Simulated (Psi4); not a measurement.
**UHF/def2-TZVPD (density fitting, core potential, sweep point 4) run of C2H3Te (SMILES C=C[Te])**

What is the vertical ionisation energy of C2H3Te at UHF/def2-TZVPD (density fitting, core potential, sweep point 4)? Input form: a Python script.

The results are computed with Psi4 1.11.

### 1 The system as given

C2H3Te: 6 atoms, total charge 0, spin state doublet. SMILES: `C=C[Te]`. The shape is that of a PBE0-D4/def2-TZVP optimisation.

Bond lengths: C1–C2 1.335 Å, C2–Te3 2.072 Å, C1–H4 1.084 Å, C1–H5 1.087 Å, C2–H6 1.085 Å. Angles: C1–C2–Te3 122.8°, C1–C2–H6 120.3°, Te3–C2–H6 116.9°, C2–C1–H4 121.8°, C2–C1–H5 120.9°, H4–C1–H5 117.3°.

### 2 A single-point energy at UHF/def2-TZVPD (density fitting, core potential, sweep point 4)

calc.py

```python
import psi4

psi4.set_memory('1600 MB')
psi4.set_num_threads(1)
psi4.core.set_output_file('output.dat', False)

geom = psi4.geometry("""
0 2
C     -0.421200     0.153700    -0.624900
C      0.285200     0.088300     0.506200
Te     1.239900    -1.640400     1.133500
H     -0.532000    -0.704000    -1.279000
H     -0.910300     1.076900    -0.925600
H      0.380700     0.961500     1.143500
units angstrom
symmetry c1
""")

psi4.set_options(dict(basis='def2-TZVPD', reference='uhf', puream=True, scf_type='df', maxiter=150))

E = psi4.energy("hf")
print(f'hf energy: {E:.10f} Eh')
```

Run with:

```console
$ python calc.py
```

output.dat, shortened:

```text
[...]
    !!!  WARNING: ECP capability is in beta. Please check occupations closely.  !!!
[...]
  Running in c1 symmetry.
[...]
  Nuclear repulsion =  102.143339092965476
[...]
  Multiplicity = 2
[...]
  Nalpha       = 20
  Nbeta        = 19
[...]
    Number of basis functions: 160
[...]
   @DF-UHF iter   1:  -344.11664074722466   -2.23229e+00   5.00782e-03 DIIS/ADIIS
[...]
   @DF-UHF iter  16:  -344.48220904585003   -5.81563e-07   9.44077e-07 DIIS
[...]
   @S^2 Observed:                9.156517947E-01
[...]
    Orbital Energies [Eh]
    ---------------------
    Alpha Occupied:
       1A    -11.258114     2A    -11.255512     3A     -7.114919
       4A     -5.090077     5A     -5.080623     6A     -5.071946
       7A     -1.945997     8A     -1.943781     9A     -1.934380
      10A     -1.929074    11A     -1.927955    12A     -1.060798
      13A     -0.848683    14A     -0.747652    15A     -0.640843
      16A     -0.579810    17A     -0.439713    18A     -0.434635
      19A     -0.354244    20A     -0.318377
    Alpha Virtual:
      21A      0.045195    22A      0.055506    23A      0.056828
      24A      0.074690    25A      0.100655    26A      0.111296
[...]
  @DF-UHF Final Energy:  -344.48220904585003
   => Energetics <=
    Nuclear Repulsion Energy =            102.1433390929654763
    One-Electron Energy =                -773.8199629029204516
    Two-Electron Energy =                 327.1944147641049767
    Total Energy =                       -344.4822090458500270
  UHF NO Occupations:
  HONO-2 :   18  A 1.9959701
  HONO-1 :   19  A 1.9234387
[...]
 Multipole Moments:
 ------------------------------------------------------------------------------------
     Multipole            Electronic (a.u.)      Nuclear  (a.u.)        Total (a.u.)
 ------------------------------------------------------------------------------------
 L = 1.  Multiply by 2.5417464519 to convert [e a0] to [Debye]
 Dipole X            :         21.3837092          -21.6896127           -0.3059035
 Dipole Y            :        -28.5382702           28.9502457            0.4119755
 Dipole Z            :         19.6465760          -19.9245776           -0.2780016
 Magnitude           :                                                    0.5835971
[...]
```

The script printed:

```text
hf energy: -344.4822090459 Eh
```

Wall time 6 s (1 thread of Intel Xeon Platinum 8259CL at 2.50GHz (Skylake/Cascade Lake), shared host); peak memory 0.28 GiB.

### 3 The singlet cation, same level

job.py

```python
import psi4

psi4.set_memory(1600000000)
psi4.set_num_threads(1)
psi4.core.set_output_file('psi4.out', False)

m = psi4.geometry("""
1 1
C     -0.421200     0.153700    -0.624900
C      0.285200     0.088300     0.506200
Te     1.239900    -1.640400     1.133500
H     -0.532000    -0.704000    -1.279000
H     -0.910300     1.076900    -0.925600
H      0.380700     0.961500     1.143500
symmetry c1
""")

psi4.set_options({
    'basis': 'def2-TZVPD',
    'reference': 'rhf',
    'puream': True,
    'scf_type': 'df',
})

e = psi4.energy("scf", molecule=m)
print(f'scf energy: {e:.10f} Eh')
```

Run with:

```console
$ python job.py
```

psi4.out, shortened:

```text
[...]
    !!!  WARNING: ECP capability is in beta. Please check occupations closely.  !!!
[...]
  Running in c1 symmetry.
[...]
  Nuclear repulsion =  102.143339092965476
[...]
  Multiplicity = 1
[...]
  Nalpha       = 19
  Nbeta        = 19
[...]
    Number of basis functions: 160
[...]
   @DF-RHF iter   1:  -343.95470120850632   -2.07035e+00   4.02811e-03 DIIS/ADIIS
[...]
   @DF-RHF iter  13:  -344.16301224316067   -2.58079e-07   4.00353e-07 DIIS
[...]
    Orbital Energies [Eh]
    ---------------------
    Doubly Occupied:
       1A    -11.495104     2A    -11.479647     3A     -7.390662
       4A     -5.368592     5A     -5.354061     6A     -5.345726
       7A     -2.226725     8A     -2.222746     9A     -2.213049
      10A     -2.198013    11A     -2.197835    12A     -1.278197
      13A     -1.059259    14A     -0.957745    15A     -0.856239
      16A     -0.795161    17A     -0.661336    18A     -0.615554
      19A     -0.552064
[...]
  @DF-RHF Final Energy:  -344.16301224316067
   => Energetics <=
    Nuclear Repulsion Energy =            102.1433390929654763
    One-Electron Energy =                -764.0773401987837588
    Two-Electron Energy =                 317.7709888626576458
    Total Energy =                       -344.1630122431606651
[...]
 Multipole Moments:
 ------------------------------------------------------------------------------------
     Multipole            Electronic (a.u.)      Nuclear  (a.u.)        Total (a.u.)
 ------------------------------------------------------------------------------------
 L = 1.  Multiply by 2.5417464519 to convert [e a0] to [Debye]
 Dipole X            :         20.8967983          -21.6896127           -0.7928144
 Dipole Y            :        -28.0469120           28.9502457            0.9033337
 Dipole Z            :         19.1113275          -19.9245776           -0.8132501
 Magnitude           :                                                    1.4511865
[...]
```

On the terminal:

```text
scf energy: -344.1630122432 Eh
```

Run time: 4.8 s. Hardware: 1 thread of Intel Xeon Platinum 8259CL at 2.50GHz (Skylake/Cascade Lake), shared host; peak memory 0.28 GiB.

### 4 What came out

At UHF/def2-TZVPD (density fitting, core potential, sweep point 4):

| quantity | value |
| --- | --- |
| doublet C2H3Te: total energy | -344.48221 Eh |
| doublet C2H3Te: dipole moment | 1.48 D |
| doublet C2H3Te: HOMO energy (highest over α and β) | -8.21 eV |
| doublet C2H3Te: LUMO energy (lowest over α and β) | -0.07 eV |
| doublet C2H3Te: ⟨S²⟩ | 0.916 |
| singlet cation: total energy | -344.16301 Eh |
| singlet cation: HOMO energy | -15.02 eV |
| singlet cation: LUMO energy | -7.70 eV |
| singlet cation: HOMO–LUMO gap | 7.32 eV |
| vertical ionisation energy (to the singlet cation) | 8.686 eV |

**Reading.** Removing an electron at fixed nuclei costs 8.69 eV (200 kcal/mol). Only the singlet of the ionised species was computed; a triplet could lie lower. ⟨S²⟩ (doublet C2H3Te) is 0.92 where a pure doublet has 0.75: the reference is spin-contaminated.
